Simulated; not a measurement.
# HgPt3: the cost of one run

Computed with an electronic-structure code (DFT PBEsol, scalar-relativistic, plane waves, PAW, unless a step's input says otherwise).

1 further run of the same task is left out (it didn't finish).

### 1 Starting point

Symmetry: Pm-3m, No. 221, cubic system. The conventional cell has a = 4.019 Å, b = 4.019 Å, c = 4.019 Å, α = 90.00°, β = 90.00°, γ = 90.00°. Hg (site symmetry m-3m) has 12 Pd at 2.84 Å as nearest neighbours. Pd (site symmetry 4/mmm) is surrounded by 4 Hg at 2.84 Å and 8 Pd at 2.84 Å.

Coordinates:

```
CELL_PARAMETERS angstrom
4.01940 0.00000 0.00000
0.00000 4.01940 0.00000
0.00000 0.00000 4.01940
ATOMIC_POSITIONS crystal
Hg 0.00000 0.00000 0.00000
Pd 0.00000 0.50000 0.50000
Pd 0.50000 0.00000 0.50000
Pd 0.50000 0.50000 0.00000
```

The structure comes from the Materials Project (structure only).

### 2 Substitution of an element, cell strained: Pd → Pt, first probe

Against the listed cell: Pt takes all sites of Pd, and lengths are scaled by 0.990 as a first guess of the size; strain xx, yy, zz, yz, xz, xy = +0.3, +0.3, +0.3, +0.0, +0.0, +0.0 %.

Input file input.yaml:

```yaml
crystal:
  lattice:
    - [3.9924766299, 0.0, 0.0]
    - [0.0, 3.9924766299, 0.0]
    - [0.0, 0.0, 3.9924766299]
  atoms:
    - { symbol: Hg, position: [0.0, 0.0, 0.0] }
    - { symbol: Pt, position: [0.0, 0.5, 0.5] }
    - { symbol: Pt, position: [0.5, 0.0, 0.5] }
    - { symbol: Pt, position: [0.5, 0.5, 0.0] }
basis:
  ecutwfc: 420
kpoints:
  mp_grid: { grid: [4, 4, 4] }
hamiltonian:
  xc: pbesol
scf:
  occupations: { method: gaussian, width: 0.1 }
output:
  forces: true
  stress: true
  eigenvalues: true
```

Started as:

```console
dft run input.yaml --threads 1 --pin off --max-ram 1331MiB --backend cpu --events-out ev --progress --plain --runs-dir out
```

**Question.** How long does this run take on 1 thread of an Arm CPU, shared host, and how much memory does it need?

About 3.7 s, with a peak of 0.31 GiB.
